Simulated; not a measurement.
**C4H7Br: energies of removing a hydrogen**

The task is energies of removing a hydrogen, for C4H7Br. SMILES: BrC1CCC1.

Program: an electronic-structure code through its Python package. Level of theory: MP2/6-31G*. These are calculated values, not measurements.

## (1) Starting point

Bond lengths: Br1–C2 1.944 Å, C2–C3 1.547 Å, C3–C4 1.541 Å, C2–C5 1.547 Å, C4–C5 1.541 Å, C2–H6 1.095 Å, C3–H7 1.097 Å, C3–H8 1.093 Å, C4–H9 1.093 Å, C4–H10 1.096 Å, C5–H11 1.097 Å, C5–H12 1.093 Å. Angles (14 of 24 angles, heavy atoms first): Br1–C2–C3 115.5°, Br1–C2–C5 115.5°, C3–C2–C5 87.3°, C2–C3–C4 88.1°, C3–C4–C5 87.8°, C2–C5–C4 88.1°, Br1–C2–H6 109.8°, C3–C2–H6 113.6°, C5–C2–H6 113.7°, C2–C3–H7 113.3°, C2–C3–H8 117.1°, C4–C3–H7 113.5°, C4–C3–H8 115.5°, C3–C4–H9 115.7°.

The script holds or builds the structure itself.

## (2) The script

File c4h7br.py:

```python
# -*- coding: utf-8 -*-
import dft as az


def single_point(molecule, charge=0, unpaired=0):
    calc = (
        molecule.calculation()
        .basis(gaussian="6-31G*")
        .correlation("mp2")
    )
    if charge:
        calc = calc.charge(charge)
    if unpaired:
        calc = calc.spin("collinear", total=unpaired)
    report = calc.run(threads=1, backend="cpu").report
    if report["published_state_doubts"]:
        print("  doubts:", report["published_state_doubts"])
    return report["free_energy_ev"]

def without(molecule, index):
    rest = az.Crystal.molecule()
    for i, site in enumerate(molecule.cartesian_sites):
        if i != index:
            rest = rest.atom(site.symbol, site.position_ang)
    return rest

molecule = (
    az.Crystal.molecule()
    .atom("Br", (2.2668, 1.2093, -0.321))
    .atom("C", (0.7064, 0.507, 0.6021))
    .atom("C", (-0.659, 0.8656, -0.0311))
    .atom("C", (-0.616, -0.4871, -0.7673))
    .atom("C", (0.3712, -0.9749, 0.3101))
    .atom("H", (0.7702, 0.7408, 1.6701))
    .atom("H", (-1.4711, 0.9383, 0.7023))
    .atom("H", (-0.6925, 1.7502, -0.673))
    .atom("H", (-1.5644, -1.0278, -0.8207))
    .atom("H", (-0.1828, -0.4309, -1.7723))
    .atom("H", (-0.1158, -1.4829, 1.1512))
    .atom("H", (1.1869, -1.6076, -0.0504))
)

whole = single_point(molecule, 0)
hydrogen = single_point(az.Crystal.molecule().atom("H", (0, 0, 0)), 0, 1)
print(f"E(molecule) = {whole:.5f} eV, E(H) = {hydrogen:.5f} eV")
for index in [5, 11]:
    radical = single_point(without(molecule, index), 0, 1)
    print(f"H{index}: homolysis {23.060548 * (radical + hydrogen - whole):.1f} kcal/mol")
    anion = single_point(without(molecule, index), -1)
    print(f"H{index}: loss of a proton {23.060548 * (anion - whole):.1f} kcal/mol")
```

## (3) The input behind the calls

The engine receives this input (first run):

```yaml
crystal:
  periodic: [false, false, false]
  atoms:
    - { symbol: Br, position_ang: [2.2668, 1.2093, -0.321] }
    - { symbol: C, position_ang: [0.7064, 0.507, 0.6021] }
    - { symbol: C, position_ang: [-0.659, 0.8656, -0.0311] }
    - { symbol: C, position_ang: [-0.616, -0.4871, -0.7673] }
    - { symbol: C, position_ang: [0.3712, -0.9749, 0.3101] }
    - { symbol: H, position_ang: [0.7702, 0.7408, 1.6701] }
    - { symbol: H, position_ang: [-1.4711, 0.9383, 0.7023] }
    - { symbol: H, position_ang: [-0.6925, 1.7502, -0.673] }
    - { symbol: H, position_ang: [-1.5644, -1.0278, -0.8207] }
    - { symbol: H, position_ang: [-0.1828, -0.4309, -1.7723] }
    - { symbol: H, position_ang: [-0.1158, -1.4829, 1.1512] }
    - { symbol: H, position_ang: [1.1869, -1.6076, -0.0504] }
basis:
  gaussian:
    orbitals: "6-31G*"
correlation:
  method: mp2
```

## (4) The run

Command:

```console
> python c4h7br.py
```

Standard output:

```text
E(molecule) = -74243.66640 eV, E(H) = -13.55761 eV
H5: homolysis 100.6 kcal/mol
H5: loss of a proton 424.2 kcal/mol
H11: homolysis 105.8 kcal/mol
H11: loss of a proton 429.9 kcal/mol
```

It took 33 s on 1 thread of Arm Neoverse N1, shared host; peak memory 0.36 GiB.

## (5) Inputs of later runs

The engine's inputs for some of the other runs:

Run 4, against run 1:

```diff
@@ -9 +8,0 @@
-    - { symbol: H, position_ang: [0.7702, 0.7408, 1.6701] }
@@ -18,0 +18 @@
+total_charge: -1.0
```

Run 5, against run 1:

```diff
@@ -15 +14,0 @@
-    - { symbol: H, position_ang: [1.1869, -1.6076, -0.0504] }
@@ -18,0 +18,3 @@
+magnetization:
+  spin_polarized: true
+  initial_magnetization: 1.0
```

Run 6, against run 1:

```diff
@@ -15 +14,0 @@
-    - { symbol: H, position_ang: [1.1869, -1.6076, -0.0504] }
@@ -18,0 +18 @@
+total_charge: -1.0
```

## (6) What the script built

Run 6 starts from these 11 atoms:

```xyz
11

Br    2.267    1.209   -0.321
C     0.706    0.507    0.602
C    -0.659    0.866   -0.031
C    -0.616   -0.487   -0.767
C     0.371   -0.975    0.310
H     0.770    0.741    1.670
H    -1.471    0.938    0.702
H    -0.693    1.750   -0.673
H    -1.564   -1.028   -0.821
H    -0.183   -0.431   -1.772
H    -0.116   -1.483    1.151
```

## (7) The engine's runs

The 6 runs, in the order started:

```tsv
run	system	unpaired or total moment	energy (eV)	<S²>	iterations in all	CPU time (s)
1	C4H7Br	not set	-74243.6664	0.00	11	5.2
2	H	1	-13.5576	0.75	10	0.01
3	C4H6Br	1	-74225.7482	0.76	14	8.1
4	C4H6Br, charge -1	not set	-74225.2708	0.00	12	5.4
5	C4H6Br	1	-74225.5205	0.76	14	8.1
6	C4H6Br, charge -1	not set	-74225.0227	0.00	12	5.3
```

Totals carry meaning only in balanced differences at one level of theory.

## (8) Outcome

| quantity | value |
| --- | --- |
| weakest bond to hydrogen among those tried (homolysis) | H5 (counted from 0), 100.6 kcal/mol |
| easiest loss of a proton among those tried | H5, 424.2 kcal/mol |
| runs compared | 6 |

Atoms are numbered as in the script, from 0. The fragments aren't relaxed and zero-point energy is left out, so these aren't bond dissociation enthalpies. Losing a bare proton in the gas phase costs far more than homolysis, as charges must be parted. All 6 runs converged, in 10 to 14 cycles. The geometry is a force-field or estimated start, not a minimum of this method, and the basis set is short of its limit. All parts are taken at fixed geometry, without zero-point energy. The spin-orbit lowering of heavy atoms is left out. Anions want diffuse functions, which this basis lacks.
